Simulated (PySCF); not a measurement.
**SnO (tin(ii) oxide) at CCSD(T)/STO-6G**

Aim: the vertical ionisation energy of SnO (tin(ii) oxide) at CCSD(T)/STO-6G, from 2 runs. 

The calculation is run with PySCF 2.14.0.

15 further runs of the same task are left out: 6 that didn't finish, 9 set aside as unsound or not needed.

### Step 1. The molecule

SnO has 2 atoms, charge 0, and is taken as a singlet. As SMILES, `[O]=[Sn]`. The shape comes from GFN2-xTB, which is rough for such elements, and wasn't checked as a minimum.

Bond lengths: O1–Sn2 1.804 Å.

### Step 2. The energy at CCSD(T)/STO-6G

The input, run.py:

```python
# tin(ii) oxide
from pyscf import gto, cc

molecule = gto.M(
    atom='O 0.000000 0.000000 0.000000; Sn 0.000000 0.000000 1.803580',
    verbose=3,
    basis='sto-6g',
    max_memory=1860,
)

mf = molecule.RHF()
mf.conv_tol = 1e-10
mf.kernel()
if not mf.converged:
    mf = mf.newton().run(mf.mo_coeff, mf.mo_occ)

mycc = cc.CCSD(mf, frozen=19)
mycc.kernel()
e_t = mycc.ccsd_t()
e_tot = mycc.e_tot + e_t
print(f'total energy: {e_tot:.8f} hartree')
```

Started as:

```bash
$ OMP_NUM_THREADS=1 python run.py
```

The log of the run:

```text
converged SCF energy = -6068.78499673029
E(CCSD) = -6068.928114635753  E_corr = -0.1431179054607583
CCSD(T) correction = -0.0276702955269731
total energy: -6068.95578493 hartree
```

Wall time 2.1 s (1 thread of Arm Neoverse V1, shared host); peak memory 0.12 GiB.

### Step 3. The doublet cation at the same level

The input, geometry.xyz:

```xyz
2
OSn
O      0.000000     0.000000     0.000000
Sn     0.000000     0.000000     1.803580
```

The input, calc.py:

```python
from pyscf import gto, scf, cc

mol = gto.Mole()
mol.atom = 'geometry.xyz'
mol.verbose = 4
mol.charge = 1
mol.spin = 1
mol.max_memory = 1860
mol.basis = 'sto-6g'
mol.build()

mf = scf.UHF(mol)
mf.conv_tol = 1e-10
mf.kernel()
if not mf.converged:
    mf = mf.newton().run(mf.mo_coeff, mf.mo_occ)

mycc = cc.CCSD(mf, frozen=19)
mycc.kernel()
e_t = mycc.ccsd_t()
etot = mycc.e_tot + e_t
print(f'total energy: {etot:.8f} hartree')
```

Started as:

```bash
$ OMP_NUM_THREADS=1 python calc.py
```

The log of the run:

```text
PySCF version 2.14.0

[INPUT] num. atoms = 2
[INPUT] num. electrons = 57
[INPUT] charge = 1
[INPUT] spin (= nelec alpha-beta = 2S) = 1
[INPUT] symmetry False subgroup None
[INPUT] Mole.unit = angstrom
[INPUT] Symbol           X                Y                Z      unit          X                Y                Z       unit  Magmom
[INPUT]  1 O      0.000000000000   0.000000000000   0.000000000000 AA    0.000000000000   0.000000000000   0.000000000000 Bohr   0.0
[INPUT]  2 Sn     0.000000000000   0.000000000000   1.803580000000 AA    0.000000000000   0.000000000000   3.408272243743 Bohr   0.0

nuclear repulsion = 117.361516743366
number of shells = 14
number of NR pGTOs = 192
number of NR cGTOs = 32
basis = sto-6g
ecp = {}

******** <class 'pyscf.scf.uhf.UHF'> ********
method = UHF
initial guess = minao
damping factor = 0
level_shift factor = 0
DIIS = <class 'pyscf.scf.diis.CDIIS'>
diis_start_cycle = 1
diis_space = 8
diis_damp = 0
SCF conv_tol = 1e-10
SCF conv_tol_grad = None
SCF max_cycles = 50
direct_scf = True
direct_scf_tol = 1e-13
number electrons alpha = 29  beta = 28
Set gradient conv threshold to 1e-05
init E= -6054.11440083688
[... the frontier-level lines of each cycle are left out ...]

cycle= 1 E= -6068.42992514207  delta_E= -14.3  |g|= 0.399  |ddm|= 1.61
cycle= 2 E= -6067.92966681945  delta_E=  0.5  |g|= 1.05  |ddm|= 1.63
cycle= 3 E= -6068.58317721327  delta_E= -0.654  |g|=  0.1  |ddm|= 0.995
cycle= 4 E= -6068.59923173616  delta_E= -0.0161  |g|= 0.0423  |ddm|= 0.251
cycle= 5 E= -6068.60072970213  delta_E= -0.0015  |g|= 0.0413  |ddm|= 0.0324
cycle= 6 E= -6068.61082194056  delta_E= -0.0101  |g|= 0.0362  |ddm|= 0.231
cycle= 7 E= -6068.62327245761  delta_E= -0.0125  |g|= 0.0213  |ddm|= 0.608
cycle= 8 E= -6068.62095017777  delta_E= 0.00232  |g|= 0.0242  |ddm|= 0.299
cycle= 9 E= -6068.62370940404  delta_E= -0.00276  |g|= 0.00995  |ddm|= 0.173
cycle= 10 E= -6068.62391292255  delta_E= -0.000204  |g|= 0.00553  |ddm|= 0.0259
cycle= 11 E= -6068.62401786761  delta_E= -0.000105  |g|= 0.00265  |ddm|= 0.0276
cycle= 12 E= -6068.62404443599  delta_E= -2.66e-05  |g|= 0.000465  |ddm|= 0.02
cycle= 13 E= -6068.62404473081  delta_E= -2.95e-07  |g|= 9.32e-05  |ddm|= 0.00179
cycle= 14 E= -6068.62404473994  delta_E= -9.13e-09  |g|= 3.1e-05  |ddm|= 0.000284
cycle= 15 E= -6068.62404474155  delta_E= -1.61e-09  |g|= 1.21e-06  |ddm|= 0.000145
cycle= 16 E= -6068.62404474156  delta_E= -4.55e-12  |g|= 3.37e-07  |ddm|= 8.83e-06
Extra cycle  E= -6068.62404474156  delta_E= 1.82e-12  |g|= 1.64e-07  |ddm|= 8.3e-07
converged SCF energy = -6068.62404474156  <S^2> = 0.82182985  2S+1 = 2.0705843

******** <class 'pyscf.cc.uccsd.UCCSD'> ********
CC2 = 0
CCSD nocc = (np.int64(10), np.int64(9)), nmo = (13, 13)
frozen orbitals 19
max_cycle = 50
direct = 0
conv_tol = 1e-07
conv_tol_normt = 1e-06
diis_space = 6
diis_start_cycle = 0
diis_start_energy_diff = 1e+09
Init t2, MP2 energy = -0.0723422926357983
Init E_corr(UCCSD) = -0.0723422926358348
cycle = 1  E_corr(UCCSD) = -0.0672100251340243  dE = 0.0051322675  norm(t1,t2) = 0.185539
cycle = 2  E_corr(UCCSD) = -0.0875909378848282  dE = -0.0203809128  norm(t1,t2) = 0.097343
cycle = 3  E_corr(UCCSD) = -0.0848856619647597  dE = 0.00270527592  norm(t1,t2) = 0.0867304
cycle = 4  E_corr(UCCSD) = -0.0965370903865565  dE = -0.0116514284  norm(t1,t2) = 0.0532534
cycle = 5  E_corr(UCCSD) = -0.104925158288042  dE = -0.0083880679  norm(t1,t2) = 0.0335798
cycle = 6  E_corr(UCCSD) = -0.108216214097179  dE = -0.00329105581  norm(t1,t2) = 0.0157361
cycle = 7  E_corr(UCCSD) = -0.10783962194987  dE = 0.000376592147  norm(t1,t2) = 0.00824963
cycle = 8  E_corr(UCCSD) = -0.108632454419694  dE = -0.00079283247  norm(t1,t2) = 0.00484131
cycle = 9  E_corr(UCCSD) = -0.108865125043814  dE = -0.000232670624  norm(t1,t2) = 0.0024793
cycle = 10  E_corr(UCCSD) = -0.108967904787278  dE = -0.000102779743  norm(t1,t2) = 0.00108486
cycle = 11  E_corr(UCCSD) = -0.108935781767806  dE = 3.21230195e-05  norm(t1,t2) = 0.0005564
cycle = 12  E_corr(UCCSD) = -0.108932680529581  dE = 3.10123822e-06  norm(t1,t2) = 0.000331664
cycle = 13  E_corr(UCCSD) = -0.108890137464189  dE = 4.25430654e-05  norm(t1,t2) = 0.000243036
cycle = 14  E_corr(UCCSD) = -0.108869428470935  dE = 2.07089933e-05  norm(t1,t2) = 0.000124829
cycle = 15  E_corr(UCCSD) = -0.108867442901299  dE = 1.98556964e-06  norm(t1,t2) = 7.32143e-05
cycle = 16  E_corr(UCCSD) = -0.108871714035374  dE = -4.27113408e-06  norm(t1,t2) = 5.01039e-05
cycle = 17  E_corr(UCCSD) = -0.108874947898206  dE = -3.23386283e-06  norm(t1,t2) = 2.92775e-05
cycle = 18  E_corr(UCCSD) = -0.10887556544174  dE = -6.17543534e-07  norm(t1,t2) = 1.55718e-05
cycle = 19  E_corr(UCCSD) = -0.108875718075519  dE = -1.52633779e-07  norm(t1,t2) = 6.70783e-06
cycle = 20  E_corr(UCCSD) = -0.108875961837929  dE = -2.4376241e-07  norm(t1,t2) = 4.37138e-06
cycle = 21  E_corr(UCCSD) = -0.108876175134736  dE = -2.13296808e-07  norm(t1,t2) = 2.09408e-06
cycle = 22  E_corr(UCCSD) = -0.1088761937276  dE = -1.85928639e-08  norm(t1,t2) = 1.08646e-06
cycle = 23  E_corr(UCCSD) = -0.108876194781417  dE = -1.05381701e-09  norm(t1,t2) = 6.64631e-07
UCCSD converged
E(UCCSD) = -6068.732920936339  E_corr = -0.1088761947814173
UCCSD(T) correction = -0.018694028968786
total energy: -6068.75161497 hartree
```

Wall time 2.2 s (1 thread of Arm Neoverse V1, shared host); peak memory 0.11 GiB.

### Step 4. Outcome

At CCSD(T)/STO-6G, 19 core orbitals frozen:

| quantity | value |
| --- | --- |
| singlet SnO: total energy | -6068.95578 Eh |
| singlet SnO: dipole moment (Hartree–Fock density) | 1.78 D |
| singlet SnO: HOMO energy (Hartree–Fock orbitals) | -5.98 eV |
| singlet SnO: LUMO energy (Hartree–Fock orbitals) | 5.68 eV |
| singlet SnO: HOMO–LUMO gap (Hartree–Fock orbitals) | 11.67 eV |
| singlet SnO: correlation energy (19 core orbitals frozen) | -170.8 mEh |
| singlet SnO: (T) correction | -27.67 mEh |
| singlet SnO: T1 diagnostic | 0.038 |
| doublet cation: total energy | -6068.75161 Eh |
| doublet cation: HOMO energy (Hartree–Fock orbitals) (highest over α and β) | -15.03 eV |
| doublet cation: LUMO energy (Hartree–Fock orbitals) (lowest over α and β) | -2.82 eV |
| doublet cation: correlation energy (19 core orbitals frozen) | -127.6 mEh |
| doublet cation: (T) correction | -18.69 mEh |
| doublet cation: ⟨S²⟩ of the reference determinant | 0.822 |
| doublet cation: T1 diagnostic | 0.089 |
| vertical ionisation energy (to the doublet cation) | 5.556 eV |

In words: Removing an electron at fixed nuclei costs 5.56 eV (536 kJ/mol). In a minimal basis such a difference can be off by several eV, whatever the method. The T1 diagnostic (singlet SnO) of 0.038 is above the customary mark for such species, so a single reference may not serve. The triples (singlet SnO) make up 16.2 % of the correlation energy. Relativity is left out (singlet SnO) although the molecule holds a heavy atom. The T1 diagnostic (doublet cation) of 0.089 is above the customary mark for such species, so a single reference may not serve.
